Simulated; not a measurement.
# C5H12S (butyl methyl sulfide): BHLYP/6-31G(d) (spherical functions)

What is the electronic atomisation energy of C5H12S (butyl methyl sulfide) at BHLYP/6-31G* (spherical functions)? 

Program for the calculation: unnamed code.

36 further runs of the same task are left out: 36 set aside as unsound or not needed. Runs told in other sessions of the task aren't counted.

## 1. Starting point

C5H12S: 18 atoms, total charge 0, spin state singlet. As SMILES, `CCCCSC`. Geometry: relaxed at PBE0-D4/def2-TZVP. This is one conformer, not always the lowest.

Some bond lengths: C1–C2 1.518 Å, C2–C3 1.519 Å, C3–C4 1.520 Å, C4–S5 1.807 Å, S5–C6 1.796 Å, C1–H7 1.094 Å, C1–H8 1.094 Å, C1–H9 1.092 Å, C2–H10 1.094 Å, C2–H11 1.097 Å, C3–H12 1.097 Å, C3–H13 1.096 Å, C4–H14 1.094 Å, C4–H15 1.094 Å, C6–H16 1.090 Å, C6–H17 1.091 Å. Some angles: C1–C2–C3 112.7°, C2–C3–C4 114.1°, C3–C4–S5 115.7°, C4–S5–C6 100.4°, C1–C2–H10 110.1°, C1–C2–H11 109.7°, C3–C2–H10 109.0°, C3–C2–H11 109.0°, C2–C1–H7 111.1°, C2–C1–H8 111.4°.

## 2. A single-point energy at BHLYP/6-31G(d) (spherical functions)

molecule.yaml

```yaml
crystal:
  periodic: [false, false, false]
  atoms:
    - {symbol: C, position_ang: [1.055610, -0.480550, 2.329440]}
    - {symbol: C, position_ang: [1.168940, -0.245100, 0.833860]}
    - {symbol: C, position_ang: [-0.016890, -0.796250, 0.061620]}
    - {symbol: C, position_ang: [0.050040, -0.549800, -1.436940]}
    - {symbol: S, position_ang: [-0.003860, 1.182010, -1.948900]}
    - {symbol: C, position_ang: [-1.707260, 1.585930, -1.546440]}
    - {symbol: H, position_ang: [0.163220, 0.003200, 2.737010]}
    - {symbol: H, position_ang: [0.985000, -1.547380, 2.560830]}
    - {symbol: H, position_ang: [1.920660, -0.081950, 2.864070]}
    - {symbol: H, position_ang: [1.260600, 0.825700, 0.628330]}
    - {symbol: H, position_ang: [2.088100, -0.707590, 0.454690]}
    - {symbol: H, position_ang: [-0.086610, -1.879390, 0.223800]}
    - {symbol: H, position_ang: [-0.945540, -0.375800, 0.464140]}
    - {symbol: H, position_ang: [0.995160, -0.925740, -1.840160]}
    - {symbol: H, position_ang: [-0.752230, -1.082490, -1.955840]}
    - {symbol: H, position_ang: [-1.879100, 2.606020, -1.891400]}
    - {symbol: H, position_ang: [-1.895560, 1.548880, -0.472570]}
    - {symbol: H, position_ang: [-2.400270, 0.920270, -2.065500]}
basis:
  gaussian:
    orbitals: 6-31G_st_-spherical.json
accuracy: high
output: {orbitals: {seedname: orbitals}}
hamiltonian:
  xc: {name: BHLYP}
```

The basis set 6-31G* is read from a file made from the Basis Set Exchange's data (not shown).

Launch:

```
$ dft run molecule.yaml --threads 1 --pin off --max-ram 3480MiB --events-out events.jsonl --progress --plain --runs-dir runs
```

What it wrote:

```text
Warning: RAYON_NUM_THREADS=1 ignored (pool sized by the plan → 1); use --threads N
Functional definition: BHLYP
  name "BHLYP"
  parameter a = 0.5
  exchange = (1 - a)*b88_x + a*exact_x
  correlation = lyp_c
2890 factors; integrals over basis functions are off by at most 8.1e-9 eV
mean field evaluation 1: about -16206.6256 eV, gradient 4.4e1 eV
mean field evaluation 2: about -16208.2603 eV, gradient 3.6e1 eV
mean field evaluation 4: about -16211.3942 eV, gradient 1.0e0 eV
mean field evaluation 8: about -16212.3528 eV, gradient 2.6e-1 eV
mean field evaluation 16: about -16212.3532 eV, gradient 3.6e-5 eV
mean field -16212.35324232 eV, -595.7929925277 hartree, gradient 7.7e-8 eV, S^2 0.000000; 0 other end points of the search recorded, 0 dependent functions left out
reference -16212.35327167 eV, -595.7929936060 hartree; 29, 29 occupied and 83, 83 virtual orbitals, 2890 factors
Total energy: -16212.35327167 eV, -595.7929936060 hartree
```

Wall time 20 s (1 thread of Arm Neoverse V1, shared host); peak memory 0.51 GiB.

## 3. The C atom, same level

molecule.yaml

```yaml
crystal:
  periodic: [false, false, false]
  atoms:
    - {symbol: C, position_ang: [0.000000, 0.000000, 0.000000]}
basis:
  gaussian: {orbitals: 6-31G_st_-spherical.json}
magnetization: {spin_polarized: true, initial_magnetization: 2}
hamiltonian: {xc: {name: BHLYP}}
accuracy: high
```

The basis set 6-31G* is read from a file made from the Basis Set Exchange's data (not shown).

Launch:

```
$ dft run molecule.yaml --threads 1 --pin off --max-ram 3480MiB --events-out events.jsonl --progress --plain --runs-dir runs
```

What it wrote:

```text
Warning: RAYON_NUM_THREADS=1 ignored (pool sized by the plan → 1); use --threads N
Functional definition: BHLYP
  name "BHLYP"
  parameter a = 0.5
  exchange = (1 - a)*b88_x + a*exact_x
  correlation = lyp_c
96 factors; integrals over basis functions are off by at most 1.1e-9 eV
mean field evaluation 1: about -1029.4486 eV, gradient 3.6e0 eV
mean field evaluation 2: about -1029.5272 eV, gradient 6.7e-1 eV
mean field evaluation 4: about -1029.5303 eV, gradient 1.8e-2 eV
mean field evaluation 8: about -1029.5303 eV, gradient 4.3e-6 eV
mean field -1029.53028010 eV, -37.8345399529 hartree, gradient 1.8e-8 eV, S^2 2.002539; 0 other end points of the search recorded, 0 dependent functions left out
reference -1029.53029223 eV, -37.8345403989 hartree; 4, 2 occupied and 10, 12 virtual orbitals, 96 factors
Total energy: -1029.53029223 eV, -37.8345403989 hartree
```

Run time: 0.28 s. Hardware: 1 thread of Arm Neoverse V1, shared host.

## 4. The H atom

molecule.yaml

```yaml
crystal:
  periodic: [false, false, false]
  atoms:
    - {symbol: H, position_ang: [0.000000, 0.000000, 0.000000]}
basis:
  gaussian:
    orbitals: "6-31G*"
magnetization:
  spin_polarized: true
  initial_magnetization: 1
hamiltonian:
  xc: {name: BHLYP}
accuracy: high
```

Launch:

```
$ dft run molecule.yaml --threads 1 --pin off --max-ram 3480MiB --events-out events.jsonl --progress --plain --runs-dir runs
```

What it wrote:

```text
Warning: RAYON_NUM_THREADS=1 ignored (pool sized by the plan → 1); use --threads N
Functional definition: BHLYP
  name "BHLYP"
  parameter a = 0.5
  exchange = (1 - a)*b88_x + a*exact_x
  correlation = lyp_c
3 factors; integrals over basis functions are off by at most 5.4e-10 eV
mean field evaluation 1: about -13.5143 eV, gradient 7.8e-1 eV
mean field evaluation 2: about -13.5199 eV, gradient 1.3e-1 eV
mean field evaluation 4: about -13.5195 eV, gradient 9.6e-5 eV
mean field evaluation 8: about -13.5195 eV, gradient 6.1e-10 eV
mean field -13.51953907 eV, -0.4968338969 hartree, gradient 6.4e-9 eV, S^2 0.750000; 0 other end points of the search recorded, 0 dependent functions left out
reference -13.51955128 eV, -0.4968343455 hartree; 1, 0 occupied and 1, 2 virtual orbitals, 3 factors
Total energy: -13.51955128 eV, -0.4968343455 hartree
```

Run time: 0.1 s. Hardware: 1 thread of Arm Neoverse V1, shared host.

## 5. The S atom at the same level

molecule.yaml

```yaml
crystal:
  periodic: [false, false, false]
  atoms:
    - {symbol: S, position_ang: [0.000000, 0.000000, 0.000000]}
basis:
  gaussian: {orbitals: 6-31G_st_-spherical.json}
magnetization: {spin_polarized: true, initial_magnetization: 2}
hamiltonian: {xc: {name: BHLYP}}
accuracy: high
```

The basis set 6-31G* is read from a file made from the Basis Set Exchange's data (not shown).

Run the same way, it converges to -398.09303 Eh (log not shown).

## 6. Summary of results

Level: BHLYP/6-31G* (spherical functions).

```
                     quantity          value
       molecule: total energy  -595.79299 Eh
        molecule: HOMO energy       -7.21 eV
        molecule: LUMO energy        2.76 eV
      molecule: HOMO–LUMO gap        9.97 eV
         C atom: total energy   -37.83454 Eh
                 C atom: ⟨S²⟩          2.003
         H atom: total energy    -0.49683 Eh
                 H atom: ⟨S²⟩          0.750
         S atom: total energy  -398.09303 Eh
                 S atom: ⟨S²⟩          2.003
electronic atomisation energy      69.804 eV
```

**Reading.** Taking the molecule apart into free atoms costs 69.80 eV (6735 kJ/mol), before zero-point energy and without spin-orbit coupling.
